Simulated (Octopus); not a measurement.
# NbSClF2 (SMILES [F][Nb]([F])(=[S])[Cl]): a chain of runs, part 3 of 4

Octopus 16.4.

## 4. Energy and gradient at PBE (scalar, in the pseudopotentials, pseudodojo_pbesol potentials, box margin 4.99998 angstrom, extra states 0, grid spacing 0.150022 angstrom, mix field default) (run 5)

On the command line:

```bash
$ OMP_NUM_THREADS=1 octopus > gs.log
```

The program printed:

```text
Version                : 16.4
************************** Calculation Mode **************************
Input: [CalculationMode = gs]
Input: [SpinComponents = unpolarized]
******************************* Space ********************************
Octopus will run in 3 dimension(s).
Octopus will treat the system as periodic in 0 dimension(s).
Input: [AllElectronType = no]
Input: [PseudopotentialSet = pseudodojo_pbesol]
Reading Coordinates from Coordinates block
****************************** Species *******************************
  Species 'F'
    type             : pseudopotential
    file format      : UPF2
    valence charge   : 7.0
    atomic number    :   9
    form on file     : kleinman-bylander
    lmax             : 2
    llocal           : -1
    projectors per l : 2
    total projectors : 6
    application form : kleinman-bylander
    orbitals         :  4
    bound orbitals   :  4
  Species 'Nb'
    type             : pseudopotential
    file format      : UPF2
    valence charge   : 13.0
    atomic number    :  41
    form on file     : kleinman-bylander
    lmax             : 2
    llocal           : -1
    projectors per l : 2
    total projectors : 6
    application form : kleinman-bylander
    orbitals         : 10
    bound orbitals   : 10
  Species 'S'
    type             : pseudopotential
    file format      : UPF2
    valence charge   : 6.0
    atomic number    :  16
    form on file     : kleinman-bylander
    lmax             : 2
    llocal           : -1
    projectors per l : 2
    total projectors : 6
    application form : kleinman-bylander
    orbitals         :  4
    bound orbitals   :  4
  Species 'Cl'
    type             : pseudopotential
    file format      : UPF2
    valence charge   : 7.0
    atomic number    :  17
    form on file     : kleinman-bylander
    lmax             : 2
    llocal           : -1
    projectors per l : 2
    total projectors : 6
    application form : kleinman-bylander
    orbitals         :  4
    bound orbitals   :  4
***************************** Symmetries *****************************
Symmetry elements : (sigma)
Symmetry group    : Cs
Input: [CurvMethod = curv_affine]
Input: [DerivativesStencil = stencil_star]
Input: [SmearingFunction = semiconducting]
Input: [SymmetrizeDensity = no]
******************************* States *******************************
Total electronic charge  =       40.000
Number of states         =       20
States block-size        =        4
************************** Parallelization ***************************
Info: Octopus will run in *serial*
******************************** Grid ********************************
Simulation Box:
  Type = minimum
  Radius  [A] =   5.000
Main mesh:
  Spacing [A] = ( 0.150, 0.150, 0.150)    volume/point [A^3] =      0.00338
  # inner mesh =     318407
  # total mesh =     404894
  Grid Cutoff [eV] =  1670.760704    Grid Cutoff [Ry] =   122.798658
Input: [StatesPack = yes]
** Warning:
**   The XCFunctional that you selected does not match the one used
**   to generate the pseudopotentials.
Input: [StatesOrthogonalization = cholesky_serial]
**************************** Theory Level ****************************
Input: [TheoryLevel = kohn_sham]
Exchange-correlation:
  Exchange
    Perdew, Burke & Ernzerhof (GGA)
  Correlation
    Perdew, Burke & Ernzerhof (GGA)
****************************** Hartree *******************************
Input: [DressedOrbitals = no]
The chosen Poisson solver is 'interpolating scaling functions'
Input: [FilterPotentials = filter_TS]
Info: Pseudopotential for F
  Radii for localized parts:
    local part     =  1.2 A
    non-local part =  1.2 A
    orbitals       =  3.5 A
Info: Pseudopotential for Nb
  Radii for localized parts:
    local part     =  1.3 A
    non-local part =  1.1 A
    orbitals       =  6.4 A
Info: Pseudopotential for S
  Radii for localized parts:
    local part     =  1.2 A
    non-local part =  1.3 A
    orbitals       =  4.6 A
Info: Pseudopotential for Cl
  Radii for localized parts:
    local part     =  1.2 A
    non-local part =  1.4 A
    orbitals       =  4.2 A
Input: [RelativisticCorrection = non_relativistic]
Input: [DFTULevel = dft_u_none]
Input: [MagneticConstrain = 0]
****************** Approximate memory requirements *******************
Mesh
  global  :       3.1 MiB
  local   :      12.4 MiB
  total   :      15.4 MiB
States
  real    :      61.8 MiB (par_kpoints + par_states + par_domains)
  complex :     123.6 MiB (par_kpoints + par_states + par_domains)
Info: Generating external potential
      done.
Input: [InteractionTiming = timing_exact]
Info: Octopus initialization completed.
Info: Starting calculation mode.
Info: Allocating ground state wave-functions
      Block       1 contains       4 states:       1 -       4
      Block       2 contains       4 states:       5 -       8
      Block       3 contains       4 states:       9 -      12
      Block       4 contains       4 states:      13 -      16
      Block       5 contains       4 states:      17 -      20
Info: Ground-state allocation done.
Info: Could not find 'restart/gs' directory for restart.
Info: No restart information will be read.
** Warning:
**   Unable to read wavefunctions.
**   Starting from scratch!
**************************** Eigensolver *****************************
Input: [Eigensolver = cg]
Input: [Preconditioner = pre_filter]
Input: [PreconditionerFilterFactor = 0.5000]
Input: [SubspaceDiagonalization = standard]
Input: [MixField = potential] (what to mix during SCF cycles)
Input: [MixingScheme = broyden]
Info: Mixing uses    4 steps and restarts after   20 steps.
Input: [LCAOStart = lcao_states]
Input: [LCAOScaleFactor = 1.000]
Input: [LCAOMaximumOrbitalRadius = 10.58 A]
Info: Double-precision storage for     6 extra orbitals will be allocated.
Info: Unnormalized total charge =     39.998467
Info: Renormalized total charge =     40.000000
Info: Setting up Hamiltonian.
Info: Performing initial LCAO calculation with     26 orbitals.
Info: Getting Hamiltonian matrix elements.
Eigenvalues [eV]
 #st  Spin   Eigenvalue      Occupation
   1   --   -59.264484       2.000000
   2   --   -36.590064       2.000000
   3   --   -36.200859       2.000000
   4   --   -35.687463       2.000000
   5   --   -31.513301       2.000000
   6   --   -30.986704       2.000000
   7   --   -21.678387       2.000000
   8   --   -18.592686       2.000000
   9   --   -13.864489       2.000000
  10   --   -13.808024       2.000000
  11   --   -13.412534       2.000000
  12   --   -13.381091       2.000000
  13   --   -13.283815       2.000000
  14   --   -13.047348       2.000000
  15   --   -10.258429       2.000000
  16   --    -9.701113       2.000000
  17   --    -9.528734       2.000000
  18   --    -8.867992       2.000000
  19   --    -8.401602       2.000000
  20   --    -8.312868       2.000000
Info: Ground-state restart information will be written to 'restart/gs'.
Info: SCF using real wavefunctions.
Info: Starting SCF iteration.
*********************** SCF CYCLE ITER #    1 ************************
 etot  = -3.75032804E+03 abs_ev   =  3.59E+00 rel_ev   =  4.40E-03
 ediff =        1.38E+02 abs_dens =  5.32E+00 rel_dens =  1.33E-01
Converged eigenvectors: 0
#  State  Eigenvalue [eV]  Occupation    Error
      1      -59.273970    2.000000   ( 9.2E-03)
      2      -36.625736    2.000000   ( 1.6E-02)
      3      -36.242045    2.000000   ( 1.8E-02)
      4      -35.722498    2.000000   ( 1.7E-02)
      5      -31.549050    2.000000   ( 1.7E-02)
      6      -31.009496    2.000000   ( 1.2E-02)
      7      -21.713792    2.000000   ( 1.2E-02)
      8      -18.661807    2.000000   ( 2.1E-02)
  [output of 3 eigenvalues skipped: maximum error = 4.1E-02]
     12      -13.466193    2.000000   ( 2.2E-02)
     13      -13.364996    2.000000   ( 2.2E-02)
     14      -13.118972    2.000000   ( 2.5E-02)
     15      -10.413634    2.000000   ( 3.6E-02)
     16       -9.822313    2.000000   ( 2.3E-02)
     17       -9.608343    2.000000   ( 2.2E-02)
     18       -9.084125    2.000000   ( 4.7E-02)
     19       -8.580419    2.000000   ( 3.0E-02)
     20       -8.463287    2.000000   ( 2.8E-02)
                                                                     ^
*********************** SCF CYCLE ITER #    2 ************************
 etot  = -3.90975807E+03 abs_ev   =  1.36E+01 rel_ev   =  1.64E-02
 ediff =        5.86E+00 abs_dens =  4.13E+00 rel_dens =  1.03E-01
Converged eigenvectors: 0
#  State  Eigenvalue [eV]  Occupation    Error
      1      -64.018810    2.000000   ( 1.6E-02)
      2      -40.387960    2.000000   ( 8.4E-02)
      3      -40.223870    2.000000   ( 6.6E-02)
      4      -40.048588    2.000000   ( 3.4E-02)
      5      -30.478160    2.000000   ( 3.1E-02)
      6      -30.201143    2.000000   ( 3.4E-02)
      7      -21.755405    2.000000   ( 1.9E-02)
      8      -17.451372    2.000000   ( 2.9E-02)
  [output of 3 eigenvalues skipped: maximum error = 4.4E-02]
     12      -12.453481    2.000000   ( 3.7E-02)
     13      -12.268720    2.000000   ( 3.8E-02)
     14      -11.763665    2.000000   ( 2.7E-02)
     15      -10.903536    2.000000   ( 2.8E-02)
     16      -10.005745    2.000000   ( 2.9E-02)
     17       -9.685949    2.000000   ( 1.8E-02)
     18       -8.656864    2.000000   ( 3.8E-02)
     19       -7.925170    2.000000   ( 3.8E-02)
     20       -7.857449    2.000000   ( 3.8E-02)
                                                                     ^
[eigenvalue tables of the cycles between left out]
*********************** SCF CYCLE ITER #    3 ************************
 etot  = -3.86035936E+03 abs_ev   =  2.24E+01 rel_ev   =  2.77E-02
 ediff =        1.82E+00 abs_dens =  4.95E-01 rel_dens =  1.24E-02
*********************** SCF CYCLE ITER #    4 ************************
 etot  = -3.76688322E+03 abs_ev   =  2.67E+01 rel_ev   =  3.42E-02
 ediff =        3.44E+00 abs_dens =  1.10E+00 rel_dens =  2.76E-02
*********************** SCF CYCLE ITER #    5 ************************
 etot  = -3.77416851E+03 abs_ev   =  2.95E+00 rel_ev   =  3.76E-03
 ediff =        2.68E-01 abs_dens =  4.10E-01 rel_dens =  1.03E-02
*********************** SCF CYCLE ITER #    6 ************************
 etot  = -3.83074757E+03 abs_ev   =  1.22E+01 rel_ev   =  1.53E-02
 ediff =        2.08E+00 abs_dens =  7.08E-01 rel_dens =  1.77E-02
*********************** SCF CYCLE ITER #    7 ************************
 etot  = -3.79569288E+03 abs_ev   =  9.13E+00 rel_ev   =  1.16E-02
 ediff =        1.29E+00 abs_dens =  4.93E-01 rel_dens =  1.23E-02
*********************** SCF CYCLE ITER #    8 ************************
 etot  = -3.78168067E+03 abs_ev   =  1.68E+00 rel_ev   =  2.14E-03
 ediff =        5.15E-01 abs_dens =  2.22E-01 rel_dens =  5.56E-03
*********************** SCF CYCLE ITER #    9 ************************
 etot  = -3.78622834E+03 abs_ev   =  1.26E+00 rel_ev   =  1.60E-03
 ediff =        1.67E-01 abs_dens =  5.67E-02 rel_dens =  1.42E-03
*********************** SCF CYCLE ITER #   10 ************************
 etot  = -3.79493497E+03 abs_ev   =  1.90E+00 rel_ev   =  2.41E-03
 ediff =        3.20E-01 abs_dens =  1.19E-01 rel_dens =  2.96E-03
*********************** SCF CYCLE ITER #   11 ************************
 etot  = -3.79270518E+03 abs_ev   =  9.41E-01 rel_ev   =  1.19E-03
 ediff =        8.19E-02 abs_dens =  2.98E-02 rel_dens =  7.46E-04
*********************** SCF CYCLE ITER #   12 ************************
 etot  = -3.78935355E+03 abs_ev   =  5.70E-01 rel_ev   =  7.25E-04
 ediff =        1.23E-01 abs_dens =  4.59E-02 rel_dens =  1.15E-03
*********************** SCF CYCLE ITER #   13 ************************
 etot  = -3.78958124E+03 abs_ev   =  1.32E-01 rel_ev   =  1.68E-04
 ediff =        8.37E-03 abs_dens =  3.34E-03 rel_dens =  8.35E-05
*********************** SCF CYCLE ITER #   14 ************************
 etot  = -3.79009986E+03 abs_ev   =  1.12E-01 rel_ev   =  1.43E-04
 ediff =        1.91E-02 abs_dens =  6.61E-03 rel_dens =  1.65E-04
*********************** SCF CYCLE ITER #   15 ************************
 etot  = -3.79075418E+03 abs_ev   =  1.18E-01 rel_ev   =  1.50E-04
 ediff =        2.40E-02 abs_dens =  8.70E-03 rel_dens =  2.18E-04
*********************** SCF CYCLE ITER #   16 ************************
 etot  = -3.79073323E+03 abs_ev   =  2.65E-02 rel_ev   =  3.37E-05
 ediff =        7.70E-04 abs_dens =  6.79E-04 rel_dens =  1.70E-05
*********************** SCF CYCLE ITER #   17 ************************
 etot  = -3.79062760E+03 abs_ev   =  2.50E-02 rel_ev   =  3.18E-05
 ediff =        3.88E-03 abs_dens =  1.34E-03 rel_dens =  3.36E-05
*********************** SCF CYCLE ITER #   18 ************************
 etot  = -3.79052269E+03 abs_ev   =  1.85E-02 rel_ev   =  2.36E-05
 ediff =        3.86E-03 abs_dens =  1.34E-03 rel_dens =  3.35E-05
*********************** SCF CYCLE ITER #   19 ************************
 etot  = -3.79053105E+03 abs_ev   =  4.45E-03 rel_ev   =  5.65E-06
 ediff =        3.07E-04 abs_dens =  1.51E-04 rel_dens =  3.78E-06
*********************** SCF CYCLE ITER #   20 ************************
 etot  = -3.79055430E+03 abs_ev   =  5.17E-03 rel_ev   =  6.57E-06
 ediff =        8.54E-04 abs_dens =  2.92E-04 rel_dens =  7.31E-06
*********************** SCF CYCLE ITER #   21 ************************
 etot  = -3.79055662E+03 abs_ev   =  1.93E-04 rel_ev   =  2.45E-07
 ediff =        8.54E-05 abs_dens =  3.72E-05 rel_dens =  9.29E-07
*********************** SCF CYCLE ITER #   22 ************************
 etot  = -3.79055125E+03 abs_ev   =  1.25E-03 rel_ev   =  1.58E-06
 ediff =        1.97E-04 abs_dens =  7.28E-05 rel_dens =  1.82E-06
*********************** SCF CYCLE ITER #   23 ************************
 etot  = -3.79055182E+03 abs_ev   =  2.77E-04 rel_ev   =  3.52E-07
 ediff =        2.08E-05 abs_dens =  8.25E-06 rel_dens =  2.06E-07
Converged eigenvectors: 0
#  State  Eigenvalue [eV]  Occupation    Error
      1      -61.987944    2.000000   ( 7.7E-07)
      2      -38.633821    2.000000   ( 2.0E-07)
      3      -38.328762    2.000000   ( 6.7E-07)
      4      -37.985459    2.000000   ( 7.2E-07)
      5      -29.380508    2.000000   ( 7.3E-07)
      6      -29.095711    2.000000   ( 7.6E-07)
      7      -20.935545    2.000000   ( 7.2E-07)
      8      -17.021577    2.000000   ( 2.6E-06)
  [output of 3 eigenvalues skipped: maximum error = 1.0E-06]
     12      -11.424195    2.000000   ( 8.8E-07)
     13      -11.218331    2.000000   ( 1.1E-07)
     14      -10.784442    2.000000   ( 4.4E-07)
     15      -10.075826    2.000000   ( 1.8E-07)
     16       -9.195674    2.000000   ( 9.6E-08)
     17       -8.978160    2.000000   ( 6.0E-07)
     18       -8.151410    2.000000   ( 2.5E-07)
     19       -7.360786    2.000000   ( 1.7E-07)
     20       -7.336722    2.000000   ( 1.3E-07)
                                                                     ^
*********************** SCF CYCLE ITER #   24 ************************
 etot  = -3.79055312E+03 abs_ev   =  2.27E-04 rel_ev   =  2.88E-07
 ediff =        4.77E-05 abs_dens =  1.91E-05 rel_dens =  4.78E-07
Converged eigenvectors: 0
#  State  Eigenvalue [eV]  Occupation    Error
      1      -61.987965    2.000000   ( 7.1E-07)
      2      -38.633840    2.000000   ( 1.4E-07)
      3      -38.328781    2.000000   ( 5.0E-07)
      4      -37.985478    2.000000   ( 6.5E-07)
      5      -29.380513    2.000000   ( 6.2E-07)
      6      -29.095717    2.000000   ( 6.0E-07)
      7      -20.935549    2.000000   ( 5.8E-07)
      8      -17.021568    2.000000   ( 1.9E-06)
  [output of 3 eigenvalues skipped: maximum error = 7.9E-07]
     12      -11.424201    2.000000   ( 6.7E-07)
     13      -11.218336    2.000000   ( 1.4E-07)
     14      -10.784446    2.000000   ( 3.5E-07)
     15      -10.075830    2.000000   ( 1.7E-07)
     16       -9.195677    2.000000   ( 2.0E-07)
     17       -8.978164    2.000000   ( 4.3E-07)
     18       -8.151406    2.000000   ( 3.3E-07)
     19       -7.360782    2.000000   ( 3.0E-07)
     20       -7.336718    2.000000   ( 3.8E-07)
                                                                     ^
Info: SCF converged in   24 iterations
** Warning:
**   Some of the states are not fully converged!
Info: Number of matrix-vector products:       6001
Octopus emitted 3 warnings.
```

Wall time 2.1 min (1 thread of Intel Xeon 6975P-C (Granite Rapids), shared host); peak memory 0.32 GiB.

[end of part 3 of 4]
